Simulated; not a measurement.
**ZrGe5: from a guess to a relaxed structure**

The task: take a trial cell of ZrGe5 to zero force and stress.

Method: DFT PBE, scalar-relativistic, plane waves, PAW.

## Step 1: Starting point

It takes space group P4mm (No. 99, tetragonal). Conventional cell: a = 5.413 Å, b = 5.413 Å, c = 4.416 Å, α = 90.00°, β = 90.00°, γ = 90.00°. Zr (site symmetry 4mm) is surrounded by 2 Ge at 2.06 to 2.36 Å. Ge (site symmetry m) is surrounded by 1 Ge at 1.76 Å. Ge (site symmetry 4mm) is surrounded by 2 Zr at 2.06 to 2.36 Å.

As a file:

```cif
data_structure
_symmetry_space_group_name_H-M 'P4mm'
_symmetry_Int_Tables_number 99
_cell_length_a 5.4129
_cell_length_b 5.4129
_cell_length_c 4.4156
_cell_angle_alpha 90.000
_cell_angle_beta 90.000
_cell_angle_gamma 90.000
_cell_volume 129.38
loop_
_atom_site_label
_atom_site_type_symbol
_atom_site_symmetry_multiplicity
_atom_site_Wyckoff_symbol
_atom_site_fract_x
_atom_site_fract_y
_atom_site_fract_z
_atom_site_occupancy
Zr1 Zr 1 b 0.50000 0.50000 0.49695 1
Ge1 Ge 4 e 0.33751 0.00000 0.67236 1
Ge2 Ge 1 b 0.50000 0.50000 0.96305 1
```

A structure generator made this guess: random cell by space group and Wyckoff sites (P4mm, No. 99). Lengths come from tabulated atomic sizes and are only a guess.

## Step 2: Probe: one point on a coarse mesh

input.yaml reads:

```yaml
crystal:
  lattice:
    - [5.41293925, 0.0, 0.0]
    - [0.0, 5.41293925, 0.0]
    - [0.0, 0.0, 4.41558982]
  atoms:
    - { symbol: Zr, position: [0.5, 0.5, 0.49694802] }
    - { symbol: Ge, position: [0.33751314, 0.0, 0.67235765] }
    - { symbol: Ge, position: [0.66248686, 0.0, 0.67235765] }
    - { symbol: Ge, position: [0.0, 0.33751314, 0.67235765] }
    - { symbol: Ge, position: [0.0, 0.66248686, 0.67235765] }
    - { symbol: Ge, position: [0.5, 0.5, 0.96305141] }
basis:
  ecutwfc: 420
kpoints:
  mp_grid: { grid: [4, 4, 4] }
hamiltonian:
  xc: pbe
scf:
  occupations: { method: gaussian, width: 0.1 }
  lower_state_search: "off"
output:
  forces: true
  stress: true
  eigenvalues: true
```

On the command line:

```console
> dft run input.yaml --threads 1 --pin off --max-ram 2560MiB --backend cpu --events-out ev --progress --plain --runs-dir out
```

What it wrote, shortened:

```text
Warning: RAYON_NUM_THREADS=1 ignored (pool sized by the plan → 1); use --threads N
[...]
Pseudopotentials: kind: paw
Pseudopotential: Zr, paw, valence charge 12, recommended cutoff 420 eV (normal), Zr.paw
Pseudopotential: Ge, paw, valence charge 14, recommended cutoff 420 eV (normal), Ge.paw
Functional definition: PBE
[...]
Crystal: 6 atoms, lattice volume = 129.376 Å³
Basis set: ecut = 420 eV, 2531 PW (Γ), exchange–correlation on 80×80×60 points (8 copies of the dense FFT grid, shifted against one another)
Bands: 50, of which v1, the nominal top of the filled ones, is band 41 counted from 1 (40 counted from 0)
Symmetry: 8 space group operations
Space group: P4mm (ITA 99), of the structure as read, at distance tolerance 5.1e-5 Å
[...]
SCF converged after 9 iterations
Free energy (F): -25642.982414 eV
[...]
E sigma→0 (E₀):  -25642.967334 eV
Entropy (-TS):   -0.030159 eV (-5.027 meV/atom)
Fermi energy:    9.841521 eV
[...]
--- Forces (eV/Å), atoms counted from 1 ---
  atom   1  Zr    -0.00000000     0.00000000    -7.54459502
  atom   2  Ge   -20.34592350     0.00000000    -0.16528432
  atom   3  Ge    20.34592350     0.00000000    -0.16528432
  atom   4  Ge     0.00000000   -20.34592350    -0.16528432
  atom   5  Ge    -0.00000000    20.34592350    -0.16528432
  atom   6  Ge     0.00000000    -0.00000000     8.20587514
[...]
--- Stress (GPa, compression-positive) ---
       51.969232       0.000000       0.000000
        0.000000      51.969232       0.000000
        0.000000       0.000000      42.221052
  P = ⅓ Tr σ = 48.7198 GPa (487.198 kbar)
--- Band table (eV; the first three rows and the last of 18) ---
[...]
```

Wall time 12 s (1 thread of Arm Neoverse V1, shared host); peak memory 0.38 GiB.

The probe gives pressure 48.7 GPa, largest force 20.35 eV/Å, gap on this mesh none (metal). A guess like this is first relaxed loosely on the coarse mesh.

(Continued in part 2 of 3.)
